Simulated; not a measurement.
**Ca3Zr2N: a trial structure relaxed**

The task: take a trial cell of Ca3Zr2N to zero force and stress.

Method: DFT PBE, scalar-relativistic, plane waves, PAW.

## Step 1: The starting structure

Symmetry: P6/mmm, No. 191, hexagonal system. Conventional cell: a = 5.603 Å, b = 5.603 Å, c = 4.330 Å, α = 90.00°, β = 90.00°, γ = 120.00°. Ca (site symmetry mmm) has 4 Zr at 2.70 Å and 4 Ca at 2.80 Å and 4 N at 3.54 Å as nearest neighbours. Zr (site symmetry -6m2) is surrounded by 6 Ca at 2.70 Å and 3 N at 3.24 Å and 3 Zr at 3.24 Å. Around N (site symmetry 6/mmm) lie 6 Zr at 3.24 Å and 12 Ca at 3.54 Å.

Coordinates:

```cif
data_structure
_symmetry_space_group_name_H-M 'P6/mmm'
_symmetry_Int_Tables_number 191
_cell_length_a 5.6034
_cell_length_b 5.6034
_cell_length_c 4.3298
_cell_angle_alpha 90.000
_cell_angle_beta 90.000
_cell_angle_gamma 120.000
_cell_volume 117.73
loop_
_atom_site_label
_atom_site_type_symbol
_atom_site_symmetry_multiplicity
_atom_site_Wyckoff_symbol
_atom_site_fract_x
_atom_site_fract_y
_atom_site_fract_z
_atom_site_occupancy
Ca1 Ca 3 g 0.50000 0.00000 0.50000 1
Zr1 Zr 2 c 0.33333 0.66667 0.00000 1
N1 N 1 a 0.00000 0.00000 0.00000 1
```

The cell is invented: species swapped into a database cell of CeAl3Pd2 (P6/mmm, No. 191), with N on the Ce sites, Ca on the Al sites and Zr on the Pd sites. Lengths come from tabulated atomic sizes and are only a guess.

## Step 2: Probe: one point on a coarse mesh

Contents of input.yaml:

```yaml
crystal:
  lattice:
    - [5.60340628, 0.0, 0.0]
    - [-2.80170314, 4.85269219, 0.0]
    - [0.0, 0.0, 4.32981526]
  atoms:
    - { symbol: Ca, position: [0.5, 0.0, 0.5] }
    - { symbol: Ca, position: [0.5, 0.5, 0.5] }
    - { symbol: Ca, position: [0.0, 0.5, 0.5] }
    - { symbol: Zr, position: [0.33333333, 0.66666667, 0.0] }
    - { symbol: Zr, position: [0.66666667, 0.33333333, 0.0] }
    - { symbol: "N", position: [0.0, 0.0, 0.0] }
basis:
  ecutwfc: 420
kpoints:
  mp_grid: { grid: [6, 6, 4] }
hamiltonian:
  xc: pbe
scf:
  occupations: { method: gaussian, width: 0.1 }
  lower_state_search: "off"
output:
  forces: true
  stress: true
  eigenvalues: true
```

Command:

```sh
$ dft run input.yaml --threads 1 --pin off --max-ram 2560MiB --backend cpu --events-out ev --progress --plain --runs-dir out
```

Standard output, shortened:

```text
[...]
SCF converged after 9 iterations
Free energy (F): -14187.484795 eV
[...]
E sigma→0 (E₀):  -14187.466498 eV
Entropy (-TS):   -0.036594 eV (-6.099 meV/atom)
Fermi energy:    11.775291 eV
[...]
--- Forces (eV/Å), atoms counted from 1 ---
  atom   1  Ca     0.00000000     0.00000000     0.00000000
  atom   2  Ca     0.00000000     0.00000000     0.00000000
  atom   3  Ca     0.00000000    -0.00000000     0.00000000
  atom   4  Zr    -0.00000000     0.00000000     0.00000000
  atom   5  Zr     0.00000000    -0.00000000     0.00000000
  atom   6  N      0.00000000    -0.00000000     0.00000000
[...]
--- Stress (GPa, compression-positive) ---
       13.764198       0.000000       0.000000
        0.000000      13.764198       0.000000
        0.000000       0.000000      38.234496
  P = ⅓ Tr σ = 21.9210 GPa (219.210 kbar)
--- Band table (eV; the first three rows and the last of 21) ---
[...]
```

It took 2.6 s on 1 thread of AMD EPYC 9R45 (Zen 5), shared host; peak memory 0.43 GiB.

Read-out: pressure 21.9 GPa, largest force 0.00 eV/Å, gap on this mesh none (metal). A cheap, loose relaxation comes first.

## Step 3: Rough relaxation on the coarse mesh

input.yaml: that of step 2 with these lines changed.

```diff
@@ -25 +25,6 @@
   eigenvalues: true
+relax:
+  adjacent_minimum: "off"
+  f_tol: 0.04
+  max_steps: 70
+  cell: { stress_tol: 0.4 }
```

Command:

```sh
$ dft run input.yaml --threads 1 --pin off --max-ram 2560MiB --backend cpu --events-out ev --progress --plain --runs-dir out
```

Standard output:

```text
Warning: RAYON_NUM_THREADS=1 ignored (pool sized by the plan → 1); use --threads N
Engine: dft, x86_64-unknown-linux-gnu
Pseudopotentials: kind: paw
Pseudopotential: Ca, paw, valence charge 10, recommended cutoff 420 eV (normal), Ca.paw
Pseudopotential: Zr, paw, valence charge 12, recommended cutoff 420 eV (normal), Zr.paw
Pseudopotential: N, paw, valence charge 5, recommended cutoff 420 eV (normal), N.paw
Functional definition: PBE
  parameter kappa = 0.804
  parameter beta = 0.06672455060314922
  exchange = pbe_x(kappa = kappa, mu = beta*pi^2/3)
  correlation = pbe_c(beta = beta)
Crystal: 6 atoms, lattice volume = 117.735 Å³
Basis set: ecut = 420 eV, 2295 PW (Γ), exchange–correlation on 80×80×60 points (8 copies of the dense FFT grid, shifted against one another)
Bands: 36, of which v1, the nominal top of the filled ones, is band 30 counted from 1 (29 counted from 0)
Symmetry: 24 space group operations
Space group: P6/mmm (ITA 191), of the structure as read, at distance tolerance 4.9e-5 Å
k-points: 21 of 144
Non-local potential: Ca, projectors of the file, l = 0: 3, l = 1: 2, l = 2: 2
Non-local potential: Zr, projectors of the file, l = 0: 3, l = 1: 2, l = 2: 2, l = 3: 2
Non-local potential: N, projectors of the file, l = 0: 2, l = 1: 2, l = 2: 1
PAW form: soft (Blöchl's): semilocal exchange-correlation on the pseudo side does not see the compensation charge
PAW one-centre angular grid: Ca, 110 points (default); XC on 64 Gauss nodes
PAW one-centre angular grid: Zr, 590 points (default); XC on 64 Gauss nodes
PAW one-centre angular grid: N, 110 points (default); XC on 64 Gauss nodes
Initial density: superposition of atomic densities (neutral atoms: chi_scale 0, normalization atom), corrected by the library's trained network
Initial wavefunctions: pseudopotential atomic-orbital guess
Functional: x = pbe(κ = 0.804, μ = 0.2195149727645171), c = pbe(β = 0.06672455060314922)
SCF iter   1: F=—  HF=-14187.577538 eV  |F-HF|=—  |Δ(HF+E_count)|=         —  Δρ=1.91e-2  dr2=8.75e-1  ethr=1.77e-3  ⟨swp⟩=7.9  Hψ=3707  notcnv=0
preconditioner: auto → Kerker (q_TF=auto, 2.432 Å⁻¹)  [metal: Δε(μ)=0.040 eV  Ē_g=3.627 eV  σ=0.100 eV  W_gap=0.22  n_scr=26 (ndim 8)  ℏωp=14.9 eV  f_vac=0.000  D(μ)=5.72/eV (n_scr^D=46)]
SCF iter   2: F=—  HF=-14187.500341 eV  |F-HF|=—  |Δ(HF+E_count)|=   7.72e-2  Δρ=7.00e-3  dr2=1.29e-1  ethr=1.48e-3  ⟨swp⟩=1.9  Hψ=984  notcnv=0  defer=11
SCF iter   3: F=—  HF=-14187.486074 eV  |F-HF|=—  |Δ(HF+E_count)|=   1.43e-2  Δρ=2.17e-3  dr2=8.35e-3  ethr=2.18e-4  ⟨swp⟩=2.0  Hψ=834  notcnv=0  defer=12
SCF iter   4: F=—  HF=-14187.484892 eV  |F-HF|=—  |Δ(HF+E_count)|=   1.18e-3  Δρ=6.26e-4  dr2=7.03e-4  ethr=1.42e-5  ⟨swp⟩=2.0  Hψ=942  notcnv=0  defer=12
SCF iter   5: F=—  HF=-14187.484825 eV  |F-HF|=—  |Δ(HF+E_count)|=   6.67e-5  Δρ=1.60e-4  dr2=6.92e-5  ethr=1.19e-6  ⟨swp⟩=2.0  Hψ=941  notcnv=0  defer=12
SCF iter   6: F=—  HF=-14187.484794 eV  |F-HF|=—  |Δ(HF+E_count)|=   3.08e-5  Δρ=5.59e-5  dr2=7.33e-6  ethr=1.17e-7  ⟨swp⟩=2.0  Hψ=955  notcnv=0  defer=14
SCF iter   7: F=—  HF=-14187.484795 eV  |F-HF|=—  |Δ(HF+E_count)|=   4.79e-7  Δρ=2.13e-5  dr2=1.49e-6  ethr=1.24e-8  ⟨swp⟩=2.0  Hψ=865  notcnv=0  defer=15
SCF iter   8: F=—  HF=-14187.484795 eV  |F-HF|=—  |Δ(HF+E_count)|=   1.98e-7  Δρ=6.94e-6  dr2=1.22e-7  ethr=2.52e-9  ⟨swp⟩=2.0  Hψ=914  notcnv=0  defer=15
SCF iter   9: F=-14187.484795 eV  HF=-14187.484795 eV  |F-HF|=6.37e-10  |Δ(HF+E_count)|=   1.89e-8  Δρ=1.42e-6  dr2=3.27e-9  ethr=1.69e-10  ⟨swp⟩=7.5  Hψ=2788  notcnv=0
SCF 1 converged in 9 iterations: F = -14187.484795 eV  dr2 = 3.27e-9
relax step   1: F+E_penalty+E_count = -14187.48479492 eV  Δ(F+E_penalty+E_count) = +0.000e0 eV  max|allowed force component| = 2.043e-17 eV/Å  Δτ_max = 0.0000 Å  P = +21.921 GPa  Ω = 117.735 Å³  (9 SCF iters, dr2 threshold 1.00e-7 eV, accepted)
Crystal: 6 atoms, lattice volume = 127.823 Å³
Basis set: ecut = 420 eV, 2535 PW (Γ), exchange–correlation on 80×80×60 points (8 copies of the dense FFT grid, shifted against one another)
Initial density: handed on by an earlier stage of this run
Initial wavefunctions: those handed on with the density
SCF iter   1: F=—  HF=-14189.254625 eV  |F-HF|=—  |Δ(HF+E_count)|=         —  Δρ=2.65e-2  dr2=2.19e0  ethr=3.10e-3  ⟨swp⟩=6.1  Hψ=2673  notcnv=0
preconditioner: auto → Kerker (q_TF=auto, 2.398 Å⁻¹)  [metal: Δε(μ)=0.018 eV  Ē_g=3.567 eV  σ=0.100 eV  W_gap=0.10  n_scr=26 (ndim 8)  ℏωp=14.3 eV  f_vac=0.008  D(μ)=4.94/eV (n_scr^D=44)]
SCF iter   2: F=—  HF=-14189.079755 eV  |F-HF|=—  |Δ(HF+E_count)|=   1.75e-1  Δρ=8.61e-3  dr2=3.56e-1  ethr=3.10e-3  ⟨swp⟩=1.4  Hψ=940  notcnv=0  defer=4
SCF iter   3: F=—  HF=-14189.035296 eV  |F-HF|=—  |Δ(HF+E_count)|=   4.45e-2  Δρ=2.87e-3  dr2=3.10e-2  ethr=6.04e-4  ⟨swp⟩=2.0  Hψ=830  notcnv=0  defer=4
SCF iter   4: F=—  HF=-14189.026333 eV  |F-HF|=—  |Δ(HF+E_count)|=   8.96e-3  Δρ=8.48e-4  dr2=2.83e-3  ethr=5.26e-5  ⟨swp⟩=2.0  Hψ=982  notcnv=0  defer=4
SCF iter   5: F=—  HF=-14189.025946 eV  |F-HF|=—  |Δ(HF+E_count)|=   3.87e-4  Δρ=3.45e-4  dr2=3.29e-4  ethr=4.80e-6  ⟨swp⟩=2.0  Hψ=996  notcnv=0  defer=6
SCF iter   6: F=—  HF=-14189.025965 eV  |F-HF|=—  |Δ(HF+E_count)|=   1.87e-5  Δρ=1.38e-4  dr2=5.07e-5  ethr=5.57e-7  ⟨swp⟩=2.0  Hψ=966  notcnv=0  defer=9
SCF iter   7: F=—  HF=-14189.025980 eV  |F-HF|=—  |Δ(HF+E_count)|=   1.50e-5  Δρ=5.65e-5  dr2=7.37e-6  ethr=8.60e-8  ⟨swp⟩=2.0  Hψ=923  notcnv=0  defer=9
SCF iter   8: F=-14189.025980 eV  HF=-14189.025980 eV  |F-HF|=1.59e-9  |Δ(HF+E_count)|=   6.32e-7  Δρ=1.13e-5  dr2=2.31e-7  ethr=1.02e-9  ⟨swp⟩=5.8  Hψ=3176  notcnv=0
SCF 2 converged in 8 iterations: F = -14189.025980 eV  dr2 = 2.31e-7
relax step   2: F+E_penalty+E_count = -14189.02598026 eV  Δ(F+E_penalty+E_count) = -1.541e0 eV  max|allowed force component| = 4.337e-18 eV/Å  Δτ_max = 0.0000 Å  P = +16.192 GPa  Ω = 127.823 Å³  energy of the carried Pulay correction = -5.410e-3 eV  (8 SCF iters, dr2 threshold 6.00e-7 eV, accepted)
Crystal: 6 atoms, lattice volume = 137.991 Å³
Basis set: ecut = 420 eV, 2691 PW (Γ), exchange–correlation on 80×80×60 points (8 copies of the dense FFT grid, shifted against one another)
SCF iter   1: F=—  HF=-14190.373478 eV  |F-HF|=—  |Δ(HF+E_count)|=         —  Δρ=2.49e-2  dr2=2.08e0  ethr=3.10e-3  ⟨swp⟩=6.0  Hψ=2681  notcnv=0
preconditioner: auto → Kerker (q_TF=auto, 2.368 Å⁻¹)  [metal: Δε(μ)=0.017 eV  Ē_g=3.444 eV  σ=0.100 eV  W_gap=0.10  n_scr=26 (ndim 8)  ℏωp=13.8 eV  f_vac=0.008  D(μ)=5.64/eV (n_scr^D=46)]
SCF iter   2: F=—  HF=-14190.222344 eV  |F-HF|=—  |Δ(HF+E_count)|=   1.51e-1  Δρ=8.27e-3  dr2=3.41e-1  ethr=3.10e-3  ⟨swp⟩=1.1  Hψ=926  notcnv=0  defer=4
SCF iter   3: F=—  HF=-14190.184178 eV  |F-HF|=—  |Δ(HF+E_count)|=   3.82e-2  Δρ=2.42e-3  dr2=2.40e-2  ethr=5.78e-4  ⟨swp⟩=2.0  Hψ=823  notcnv=0  defer=4
SCF iter   4: F=—  HF=-14190.177746 eV  |F-HF|=—  |Δ(HF+E_count)|=   6.43e-3  Δρ=7.15e-4  dr2=2.18e-3  ethr=4.07e-5  ⟨swp⟩=2.0  Hψ=972  notcnv=0  defer=4
SCF iter   5: F=—  HF=-14190.177487 eV  |F-HF|=—  |Δ(HF+E_count)|=   2.59e-4  Δρ=2.93e-4  dr2=2.75e-4  ethr=3.69e-6  ⟨swp⟩=2.0  Hψ=950  notcnv=0  defer=4
SCF iter   6: F=—  HF=-14190.177584 eV  |F-HF|=—  |Δ(HF+E_count)|=   9.72e-5  Δρ=1.20e-4  dr2=4.19e-5  ethr=4.66e-7  ⟨swp⟩=2.0  Hψ=951  notcnv=0  defer=6
SCF iter   7: F=—  HF=-14190.177596 eV  |F-HF|=—  |Δ(HF+E_count)|=   1.18e-5  Δρ=5.01e-5  dr2=6.22e-6  ethr=7.10e-8  ⟨swp⟩=2.0  Hψ=913  notcnv=0  defer=6
SCF iter   8: F=-14190.177596 eV  HF=-14190.177596 eV  |F-HF|=2.35e-8  |Δ(HF+E_count)|=   5.64e-7  Δρ=9.64e-6  dr2=1.87e-7  ethr=1.02e-9  ⟨swp⟩=5.0  Hψ=3035  notcnv=0
SCF 3 converged in 8 iterations: F = -14190.177596 eV  dr2 = 1.87e-7
relax step   3: F+E_penalty+E_count = -14190.17759615 eV  Δ(F+E_penalty+E_count) = -1.152e0 eV  max|allowed force component| = 6.823e-17 eV/Å  Δτ_max = 0.0000 Å  P = +11.219 GPa  Ω = 137.991 Å³  energy of the carried Pulay correction = -1.045e-2 eV  (8 SCF iters, dr2 threshold 6.00e-7 eV, accepted)
[... from here on, the SCF cycles and remarks between the steps are left out ...]
relax step   4: F+E_penalty+E_count = -14190.96608793 eV  Δ(F+E_penalty+E_count) = -7.885e-1 eV  max|allowed force component| = 3.431e-17 eV/Å  Δτ_max = 0.0000 Å  P = +7.051 GPa  Ω = 148.088 Å³  energy of the carried Pulay correction = -1.510e-2 eV  (8 SCF iters, dr2 threshold 6.00e-7 eV, accepted)
relax step   5: F+E_penalty+E_count = -14191.44278875 eV  Δ(F+E_penalty+E_count) = -4.767e-1 eV  max|allowed force component| = 6.630e-17 eV/Å  Δτ_max = 0.0000 Å  P = +3.717 GPa  Ω = 158.167 Å³  energy of the carried Pulay correction = -1.943e-2 eV  (8 SCF iters, dr2 threshold 6.00e-7 eV, accepted)
relax step   6: F+E_penalty+E_count = -14191.66472036 eV  Δ(F+E_penalty+E_count) = -2.219e-1 eV  max|allowed force component| = 4.048e-17 eV/Å  Δτ_max = 0.0000 Å  P = +1.093 GPa  Ω = 167.209 Å³  energy of the carried Pulay correction = -2.310e-2 eV  (8 SCF iters, dr2 threshold 6.00e-7 eV, accepted)
relax step   7: F+E_penalty+E_count = -14191.69507661 eV  Δ(F+E_penalty+E_count) = -3.036e-2 eV  max|allowed force component| = 6.553e-18 eV/Å  Δτ_max = 0.0000 Å  P = -0.113 GPa  Ω = 170.693 Å³  energy of the carried Pulay correction = -2.451e-2 eV  (7 SCF iters, dr2 threshold 6.00e-7 eV, accepted)
relax step   8: F+E_penalty+E_count = -14191.94627908 eV  Δ(F+E_penalty+E_count) = -2.512e-1 eV  max|allowed force component| = 3.855e-18 eV/Å  Δτ_max = 0.0000 Å  P = +1.388 GPa  Ω = 170.693 Å³  stress off target by 3.03e0 GPa  SCF on the basis re-selected at this cell (its energy is not comparable with the rows above)  (8 SCF iters)
relax step   9: F+E_penalty+E_count = -14191.99698558 eV  Δ(F+E_penalty+E_count) = -5.071e-2 eV  max|allowed force component| = 5.744e-17 eV/Å  Δτ_max = 0.0000 Å  P = +0.468 GPa  Ω = 174.877 Å³  energy of the carried Pulay correction = -1.620e-3 eV  (7 SCF iters, dr2 threshold 6.00e-7 eV, accepted)
relax step  10: F+E_penalty+E_count = -14192.00245373 eV  Δ(F+E_penalty+E_count) = -5.468e-3 eV  max|allowed force component| = 4.279e-17 eV/Å  Δτ_max = 0.0000 Å  P = -0.099 GPa  Ω = 177.921 Å³  energy of the carried Pulay correction = -2.975e-3 eV  (7 SCF iters, dr2 threshold 6.00e-7 eV, accepted)
Basis set: ecut = 420 eV, 3457 PW (Γ), exchange–correlation on 90×90×80 points (8 copies of the dense FFT grid, shifted against one another)
iter 1 solved again at ethr=1.09e-5 eV; its pass at ethr=3.10e-3 eV (dr2=6.43e-3 eV) is discarded
SCF iter   1: F=—  HF=-14192.005766 eV  |F-HF|=—  |Δ(HF+E_count)|=         —  Δρ=1.26e-4  dr2=1.71e-5  ethr=1.09e-5  ⟨swp⟩=2.9  Hψ=5401  notcnv=0
eigensolver tolerance schedule: the retry pair's looser diagonalisation over-reported the residual by 375.57 of it (diagonalisation noise at an unbounded share of the residual, at the tolerance the schedule requests for it); recorded, not acted on — ethr = c·dr2/N_el stays at c = 1.0e-1
preconditioner: auto → Kerker (q_TF=auto, 2.270 Å⁻¹)  [metal: Δε(μ)=0.017 eV  Ē_g=2.970 eV  σ=0.100 eV  W_gap=0.09  n_scr=28 (ndim 8)  ℏωp=12.1 eV  f_vac=0.000  D(μ)=10.46/eV (n_scr^D=94)]
SCF iter   2: F=—  HF=-14192.005767 eV  |F-HF|=—  |Δ(HF+E_count)|=   1.57e-7  Δρ=5.47e-5  dr2=1.06e-6  ethr=2.89e-8  ⟨swp⟩=2.2  Hψ=1298  notcnv=0
SCF iter   3: F=—  HF=-14192.005816 eV  |F-HF|=—  |Δ(HF+E_count)|=   4.98e-5  Δρ=1.31e-5  dr2=5.48e-8  ethr=1.79e-9  ⟨swp⟩=2.0  Hψ=1033  notcnv=0
SCF iter   4: F=—  HF=-14192.005817 eV  |F-HF|=—  |Δ(HF+E_count)|=   4.52e-7  Δρ=1.83e-6  dr2=7.34e-9  ethr=9.29e-11  ⟨swp⟩=2.0  Hψ=971  notcnv=0
iter 5 did not close the SCF: its close was put off for the readings that it lacked (scf_convergence_deferred on its scf_iter line)
SCF iter   5: F=-14192.005817 eV  HF=-14192.005817 eV  |F-HF|=4.04e-10  |Δ(HF+E_count)|=   3.11e-9  Δρ=6.58e-7  dr2=1.57e-9  ethr=1.24e-11  ⟨swp⟩=2.0  Hψ=947  notcnv=0
SCF iter   6: F=-14192.005817 eV  HF=-14192.005817 eV  |F-HF|=9.09e-12  |Δ(HF+E_count)|=  5.68e-10  Δρ=2.29e-7  dr2=2.25e-10  ethr=2.66e-12  ⟨swp⟩=2.0  Hψ=2340  notcnv=0
SCF 11 converged in 6 iterations: F = -14192.005817 eV  dr2 = 2.25e-10
relax step  11: F+E_penalty+E_count = -14192.00581679 eV  Δ(F+E_penalty+E_count) = -3.363e-3 eV  max|allowed force component| = 4.125e-17 eV/Å  Δτ_max = 0.0000 Å  P = -0.095 GPa  Ω = 177.921 Å³  stress off target by 9.51e-2 GPa  SCF on the basis re-selected at this cell (its energy is not comparable with the rows above)  (6 SCF iters)
basis re-selected at this cell: Δ(F+E_penalty+E_count) = -3.363e-3 eV, ΔP = +0.004 GPa vs the last step (what re-selecting the basis moved, of the pressure what is left beyond the Pulay correction that the steps carried, after the strain that the cell walked since its last selection, with what the two solves' SCF thresholds leave and, on support functions, any second-order correction that the steps lacked; it is no measure of the basis error at this ecutwfc). The dense FFT grid was sized anew with the basis: this SCF ran on 45×45×40 points, the steps before it on 40×40×40, so part of this shift can come from that change (see relax.cell in the input reference). This SCF's stress stands 9.51e-2 GPa from its target on what of the cell is left free (relax.cell.stress_tol is 4.00e-1 GPa) and its largest allowed force component is 4.12e-17 eV/Å (relax.f_tol is 4.00e-2 eV/Å): within both
SCF converged after 6 iterations
Free energy (F): -14192.005817 eV
Harris-Foulkes:  -14192.005817 eV  (|F-HF|=9.09e-12)
Internal energy: -14191.953494 eV  (E = F + TS)
E sigma→0 (E₀):  -14191.979655 eV
Entropy (-TS):   -0.052323 eV (-8.721 meV/atom)
Fermi energy:    7.062493 eV
--- Per-component energies (eV) ---
  E_band       = -803.139050
  E_kinetic    = 1613.794186
  E_local      = -4468.700689  (includes V_loc(G=0)·N_el)
  E_nonlocal   = 404.364599
  E_hartree    = 1489.793373
  E_xc         = -786.046598
  E_vxc        = -959.620165  (∫ρ·V_xc dr)
  E_paw        = -8609.343689  (= ΣΔE_a)
  E_vpaw       = -372.564106  (= ΣTr[D̂ρ^β])
  E_aug_tail   = 0.000106  (compensation charges beyond the density's cutoff)
  E_ewald      = -3835.814781
  E_smearing   = -0.052323  (= −TS)
  E_closure    = -0.000000  (closes the sum)
  Σ components = -14192.005817   (vs F -14192.005817, Δ=0.00e0)
--- Forces (eV/Å), atoms counted from 1 ---
  atom   1  Ca    -0.00000000     0.00000000     0.00000000
  atom   2  Ca     0.00000000     0.00000000     0.00000000
  atom   3  Ca     0.00000000     0.00000000     0.00000000
  atom   4  Zr    -0.00000000    -0.00000000     0.00000000
  atom   5  Zr    -0.00000000     0.00000000     0.00000000
  atom   6  N      0.00000000     0.00000000     0.00000000
  max |Σ_I F_I| component: 9.25e-18 eV/Å
--- Stress (GPa, compression-positive) ---
       -0.095028       0.000000       0.000000
        0.000000      -0.095028       0.000000
        0.000000       0.000000      -0.095097
  P = ⅓ Tr σ = -0.0951 GPa (-0.951 kbar)
--- Band table (eV; the first three rows and the last of 21) ---
  k-point 0: bands = ["-42.2059", "-42.1797", "-34.3732", "-34.2004", "-34.2004", "-20.2729", "-20.2729", "-20.2191", "-20.1704", "-20.1141", "-20.1141", "-16.0890", "-15.7013", "-15.7013", "-15.2825", "-15.1547", "-15.1346", "-15.1346", "-14.9525", "-14.9525", "-4.7503", "3.2225", "5.5549", "5.5549", "5.8125", "6.0797", "6.9191", "6.9191", "6.9757", "7.0516", "7.1220", "7.2576", "7.2576", "7.3898", "7.3898", "7.8400"]
  k-point 1: bands = ["-42.2059", "-42.1797", "-34.3735", "-34.2004", "-34.2004", "-20.2742", "-20.2742", "-20.2129", "-20.1736", "-20.1139", "-20.1139", "-16.0817", "-15.7018", "-15.7018", "-15.2958", "-15.1547", "-15.1314", "-15.1314", "-14.9528", "-14.9528", "-4.7464", "3.5671", "5.5076", "5.5076", "5.5146", "5.9208", "5.9651", "6.4951", "6.4951", "7.3921", "7.3921", "7.5123", "7.6955", "7.6955", "7.9107", "8.1981"]
  k-point 2: bands = ["-42.2059", "-42.1797", "-34.3738", "-34.2004", "-34.2004", "-20.2755", "-20.2755", "-20.2067", "-20.1768", "-20.1137", "-20.1137", "-16.0745", "-15.7022", "-15.7022", "-15.3092", "-15.1547", "-15.1283", "-15.1283", "-14.9530", "-14.9530", "-4.7426", "4.1578", "4.9343", "5.4655", "5.4655", "5.5119", "6.0399", "6.2440", "6.2440", "7.3492", "7.4934", "7.4934", "7.8081", "8.2236", "8.2236", "8.3620"]
  k-point 20: bands = ["-42.1928", "-42.1928", "-34.2880", "-34.2880", "-34.2006", "-20.2925", "-20.1951", "-20.1951", "-20.1914", "-20.1914", "-20.0965", "-15.6588", "-15.6588", "-15.5864", "-15.3066", "-15.3066", "-15.2194", "-15.2194", "-15.1287", "-15.0837", "-4.7276", "4.9739", "4.9739", "5.2023", "5.7841", "5.7841", "6.2867", "6.2867", "6.8232", "6.9757", "7.2474", "7.2474", "7.7626", "7.7626", "7.8986", "8.1430"]
--- Relaxed structure (9 steps of the walk, 9 accepted, 2 SCFs on fresh bases) ---
  F+E_penalty+E_count = -14192.00581679 eV   max|allowed force component| = 4.125e-17 eV/Å   (the final SCF, on the basis selected at the relaxed cell)
  cell:  # Å, volume = 177.9210 Å³
    - [5.987510741251832, -1.834889622013318e-34, 0.0]
    - [-2.993755370625916, 5.1853364073562815, 0.0]
    - [0.0, 0.0, 5.730650141243641]
  atoms:
    - { symbol: Ca, position: [0.5, 1.1949423713142842e-34, 0.49999999999999994] }
    - { symbol: Ca, position: [0.5, 0.5, 0.49999999999999994] }
    - { symbol: Ca, position: [0.0, 0.5, 0.49999999999999994] }
    - { symbol: Zr, position: [0.3333333333333333, 0.6666666666666666, 0.0] }
    - { symbol: Zr, position: [0.6666666666666666, 0.3333333333333333, 0.0] }
    - { symbol: N, position: [-1.2365843958636567e-35, -3.594990239199815e-35, 0.0] }
```

It took 31 s on 1 thread of AMD EPYC 9R45 (Zen 5), shared host; peak memory 0.51 GiB.

Relaxation path:

```csv
step,energy from step 1 (eV/cell),largest force component (eV/Å),pressure (GPa),volume (Å³)
1,0.0000,0.0000,21.92,117.73
2,-1.5412,0.0000,16.19,127.82
3,-2.6928,0.0000,11.22,137.99
4,-3.4813,0.0000,7.05,148.09
5,-3.9580,0.0000,3.72,158.17
6,-4.1799,0.0000,1.09,167.21
7,-4.2103,0.0000,-0.11,170.69
8,-4.4615,0.0000,1.39,170.69
9,-4.5122,0.0000,0.47,174.88
10,-4.5177,0.0000,-0.10,177.92
11,-4.5210,0.0000,-0.10,177.92
```

Step 1 is the start. Steps 8, 11 each repeat the geometry before them on a plane-wave basis chosen anew, so the energy can jump there without any move.

|  | before | after | change |
| --- | --- | --- | --- |
| a (Å) | 5.603 | 5.988 | +6.9 % |
| b (Å) | 5.603 | 5.988 | +6.9 % |
| c (Å) | 4.330 | 5.731 | +32.4 % |
| volume (Å³/atom) | 19.62 | 29.65 | +51.1 % |
| shortest distance (Å) | 2.702 | 2.994 | +10.8 % |
| space group (0.01 Å) | P6/mmm | P6/mmm | same |

The run keeps the 24 symmetry operations of the start, so it could not have lowered the symmetry.

(Part 1 of 2 ends here.)
